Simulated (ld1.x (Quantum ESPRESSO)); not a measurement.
**Pseudopotential generation for technetium: PAW, LDA (PW92)**

Aim: build the potential from the settings below, then test how well it stands in for the atom: other configurations, scattering, ghost states and the plane-wave cutoff that it needs.

Method: ld1.x (Quantum ESPRESSO) 7.5, LDA (PW92), scalar-relativistic.

**1. The design**

Typed settings, in words:

| Quantity | Value |
| --- | --- |
| element | technetium (Tc, Z = 43) |
| type | PAW |
| frozen core | [Ar] 3d10 |
| valence charge | 15 |
| reference configuration | 4s2 4p6 4d5 5s1.5 5p0 (charge +0.5) |
| partial waves | 4s (bound): rcut 1.55, rcutus 2.05 bohr; 5s (bound): rcut 1.55, rcutus 2.05 bohr; 4p (bound): rcut 1.55, rcutus 1.90 bohr; 5p (bound, empty): rcut 1.55, rcutus 1.90 bohr; 4d (bound): rcut 1.75, rcutus 1.90 bohr; 4d channel at 3.65 Ry: rcut 1.75, rcutus 1.90 bohr |
| local potential | all-electron potential smoothed inside 1.90 bohr (lloc = -1) |
| core correction | Bessel-smoothed model core, default radius (core density twice the valence density) |
| augmentation charge | BESSEL, radius 1.55 bohr |

An earlier all-electron run gives the scale for the radii.

All-electron outer shells of the reference configuration (LDA (PW92), scalar-relativistic, ld1.x):

| shell | level (eV) | outermost node (bohr) | outermost maximum (bohr) |
| --- | --- | --- | --- |
| 3p | -419.24 | 0.16 | 0.36 |
| 3d | -253.83 | – | 0.31 |
| 4s | -77.06 | 0.50 | 0.95 |
| 4p | -49.07 | 0.51 | 1.03 |
| 4d | -10.42 | 0.50 | 1.27 |
| 5s | -8.39 | 1.28 | 2.65 |
| 5p | -4.18 | 1.45 | 3.41 |

**2. Generation**

Tc.in reads:

```
 &input
   title='Tc', zed=43., rel=1, dft='PW', iswitch=3,
   config='[Kr] 4d5 5s1.5 5p0',
   nld=3, rlderiv=2.25, eminld=-8.0, emaxld=5.0, deld=0.04
 /
 &inputp
   pseudotype=3, lpaw=.true., tm=.true., lloc=-1, rcloc=1.90,
   nlcc=.true., new_core_ps=.true.,
   which_augfun='BESSEL', rmatch_augfun=1.55,
   file_pseudopw='Tc.UPF', file_wfcaegen='ae.wfc', file_wfcncgen='nc.wfc', file_beta='beta', file_chi='chi', file_wfcusgen='us.wfc'
 /
6
4S  1  0   2.00   0.00  1.55  2.05  0.0
5S  2  0   1.50   0.00  1.55  2.05  0.0
4P  2  1   6.00   0.00  1.55  1.90  0.0
5P  3  1   0.00   0.00  1.55  1.90  0.0
4D  3  2   5.00   0.00  1.75  1.90  0.0
4D  3  2   0.00   3.65  1.75  1.90  0.0
 &test
   configts(1)='4s2 4p6 4d5 5s1.5 5p0'
 /
```

The run is started by

```sh
$ ld1.x < Tc.in > Tc.out
```

Output in Tc.out (without the banner and most projector matrices):

```text
     Program LD1 v.7.5
     --------------------------- All-electron run ----------------------------

     Tc
     scalar relativistic calculation

     atomic number is 43.00
     dft =PW   lsd =0 sic =0 latt =0  beta=0.20 tr2=1.0E-14
     Exchange-correlation= PW
                           (   1   4   0   0   0   0   0)
     mesh =1231 r(mesh) = 100.86670 a.u. xmin = -7.00 dx = 0.01250
     1 Ry =  13.60569312 eV, c = 137.03599908

     n l     nl                  e(Ry)          e(Ha)          e(eV)
     1 0     1S 1( 2.00)     -1532.0127      -766.0064    -20844.0949
     2 0     2S 1( 2.00)      -218.8579      -109.4289     -2977.7129
     2 1     2P 1( 6.00)      -196.0469       -98.0234     -2667.3536
     3 0     3S 1( 2.00)       -38.3010       -19.1505      -521.1110
     3 1     3P 1( 6.00)       -30.8134       -15.4067      -419.2376
     4 0     4S 1( 2.00)        -5.6637        -2.8318       -77.0582
     4 1     4P 1( 6.00)        -3.6068        -1.8034       -49.0731
     3 2     3D 1(10.00)       -18.6558        -9.3279      -253.8257
     4 2     4D 1( 5.00)        -0.7660        -0.3830       -10.4222
     5 0     5S 1( 1.50)        -0.6169        -0.3085        -8.3936
     5 1     5P 1( 0.00)        -0.3075        -0.1537        -4.1836

     final scf error:  8.7E-15 reached in  29 iterations

     Etot =   -8562.266644 Ry,   -4281.133322 Ha, -116495.572393 eV

     Ekin =    8838.715962 Ry,    4419.357981 Ha,  120256.856974 eV
     Encl =  -20632.593488 Ry,  -10316.296744 Ha, -280720.735330 eV
     Eh   =    3479.070625 Ry,    1739.535312 Ha,   47335.167273 eV
     Exc  =    -247.459742 Ry,    -123.729871 Ha,   -3366.861309 eV

     normalization and overlap integrals

     s(1S/1S) =  1.000000  <r> =   0.0343  <r2> =    0.0016  r(max) =   0.0224
     s(2S/2S) =  1.000000  <r> =   0.1498  <r2> =    0.0264  r(max) =   0.1257
     s(2P/2P) =  1.000000  <r> =   0.1304  <r2> =    0.0208  r(max) =   0.1004
     s(3S/3S) =  1.000000  <r> =   0.4162  <r2> =    0.1984  r(max) =   0.3730
     s(3P/3P) =  1.000000  <r> =   0.4169  <r2> =    0.2023  r(max) =   0.3638
     s(4S/4S) =  1.000000  <r> =   1.0565  <r2> =    1.2661  r(max) =   0.9525
     s(4P/4P) =  1.000000  <r> =   1.1717  <r2> =    1.5752  r(max) =   1.0266
     s(3D/3D) =  1.000000  <r> =   0.3993  <r2> =    0.1914  r(max) =   0.3092
     s(4D/4D) =  1.000000  <r> =   1.7011  <r2> =    3.5344  r(max) =   1.2697
     s(5S/5S) =  1.000000  <r> =   3.1263  <r2> =   11.1193  r(max) =   2.6546
     s(5P/5P) =  1.000000  <r> =   4.0871  <r2> =   19.1832  r(max) =   3.4086

     ------------------------ End of All-electron run ------------------------

     --------------------- Generating PAW atomic setup --------------------

      Generating local potential from pseudized AE potential:
      Matching radius rcloc =   1.9000

      Local pseudo, rcloc= 1.894 Estimated cut-off energy=     6.84 Ry

      Computing core charge for nlcc:

       r > 0.69 : true rho core
      Core charge pseudized with two Bessel functions
      Integrated core pseudo-charge :  16.24
      Wfc-us  4S rcutus= 2.042  Estimated cut-off energy=    13.78 Ry
      Wfc-us  5S rcutus= 2.042  Estimated cut-off energy=    28.24 Ry
      Wfc-us  4P rcutus= 1.894  Estimated cut-off energy=    23.82 Ry
      Wfc-us  5P rcutus= 1.894  Estimated cut-off energy=    44.33 Ry
      Wfc-us  4D rcutus= 1.894  Estimated cut-off energy=    32.13 Ry
      Wfc-us  4D rcutus= 1.894  Estimated cut-off energy=    60.01 Ry

     Required augmentation: BESSEL   radius:    1.550000
     Suggested rho cutoff for augmentation:  41.28 Ry

     Estimated PAW energy = -386.445642 Ryd

     The PAW screened D coefficients
     0.66116     3.28862     0.00000     0.00000     0.00000     0.00000
     3.28862     2.35969     0.00000     0.00000     0.00000     0.00000
     0.00000     0.00000    -1.28889     0.28322     0.00000     0.00000
     0.00000     0.00000     0.28322    -0.07459     0.00000     0.00000
     0.00000     0.00000     0.00000     0.00000    -0.67471    -0.45697
     0.00000     0.00000     0.00000     0.00000    -0.45697    -3.32487

     The PAW descreened D coefficients (US)
     1.08287    -0.44854     0.00000     0.00000     0.00000     0.00000
    -0.44854    -1.51037     0.00000     0.00000     0.00000     0.00000
     0.00000     0.00000     0.48170    -0.89999     0.00000     0.00000
     0.00000     0.00000    -0.89999    -1.16149     0.00000     0.00000
     0.00000     0.00000     0.00000     0.00000     0.54904    -1.53955
     0.00000     0.00000     0.00000     0.00000    -1.53955    -7.03122

     ------------------- End of pseudopotential generation -------------------

     [... the all-electron block is printed once more ...]


     Computing logarithmic derivative in   2.24245
     Computing logarithmic derivative in   2.24245
     Computing the partial wave expansion
     R is outside the sphere for l=    0 j= 0.00
     R is outside the sphere for l=    0 j= 0.00
     R is outside the sphere for l=    1 j= 0.00
     R is outside the sphere for l=    1 j= 0.00
     R is outside the sphere for l=    2 j= 0.00
     R is outside the sphere for l=    2 j= 0.00

     ---------------------- Testing the pseudopotential ----------------------

     Tc
     scalar relativistic calculation

     atomic number is 43.00   valence charge is 15.00
     dft = SLA  PW   NOGX NOGC   lsd =0 sic =0 latt =0  beta=0.20 tr2=1.0E-14
     mesh =1231 r(mesh) = 100.86670 xmin = -7.00 dx = 0.01250

     n l     nl             e AE (Ry)        e PS (Ry)    De AE-PS (Ry)
     1 0     4S   1( 2.00)       -5.66367       -5.66363       -0.00004
     2 1     4P   1( 6.00)       -3.60681       -3.60677       -0.00004
     3 2     4D   1( 5.00)       -0.76602       -0.76599       -0.00002
     2 0     5S   1( 1.50)       -0.61692       -0.61692        0.00000
     3 1     5P   1( 0.00)       -0.30749       -0.30748       -0.00001

     eps = 5.3E-15  iter =  6

     Etot =   -8562.266644 Ry,   -4281.133322 Ha, -116495.572393 eV
     Etotps =  -386.445637 Ry,    -193.222818 Ha,   -5257.860744 eV

     Ekin =     226.630368 Ry,     113.315184 Ha,    3083.463245 eV
     Encl =    -494.522376 Ry,    -247.261188 Ha,   -6728.319695 eV
     Ehrt =     128.906262 Ry,      64.453131 Ha,    1753.859041 eV
     Ecxc =    -247.459891 Ry,    -123.729945 Ha,   -3366.863335 eV
     (Ecc =     -64.178151 Ry,     -32.089076 Ha,    -873.188231 eV)

     ---------------------- End of pseudopotential test ----------------------
```

Run time: 2.7 s. Hardware: 1 thread of Neoverse-V1, shared host. This counts the later configuration tests of the new file too.

All-electron and pseudo partial waves u(r) = r·R(r), from the program's wave files:

```tsv
r (bohr)	4s AE	4s PS	4d AE	4d PS
0.103	0.4008	0.1911	-0.1586	0.0015
0.205	-0.2302	0.3729	-0.3656	0.0117
0.308	-0.6208	0.5420	-0.3605	0.0381
0.410	-0.3992	0.6890	-0.2002	0.0847
0.513	0.0796	0.8116	0.0213	0.1534
0.615	0.5382	0.9040	0.2394	0.2405
0.718	0.8732	0.9661	0.4285	0.3418
0.820	1.0618	0.9964	0.5750	0.4473
0.923	1.1306	0.9967	0.6815	0.5500
1.025	1.1129	0.9700	0.7509	0.6395
1.128	1.0403	0.9198	0.7907	0.7106
1.230	0.9393	0.8519	0.8070	0.7581
1.332	0.8268	0.7714	0.8059	0.7818
1.435	0.7129	0.6827	0.7919	0.7838
1.538	0.6056	0.5919	0.7689	0.7682
1.640	0.5094	0.5047	0.7400	0.7411
1.743	0.4238	0.4230	0.7069	0.7075
1.845	0.3507	0.3507	0.6720	0.6720
1.948	0.2879	0.2879	0.6357	0.6357
2.050	0.2356	0.2356	0.5996	0.5996
2.153	0.1917	0.1917	0.5637	0.5637
2.255	0.1556	0.1556	0.5290	0.5290
2.358	0.1258	0.1258	0.4952	0.4952
2.460	0.1016	0.1016	0.4631	0.4631
2.562	0.0819	0.0819	0.4325	0.4325
2.665	0.0658	0.0658	0.4033	0.4033
```

(Part 1 of 2 ends here.)
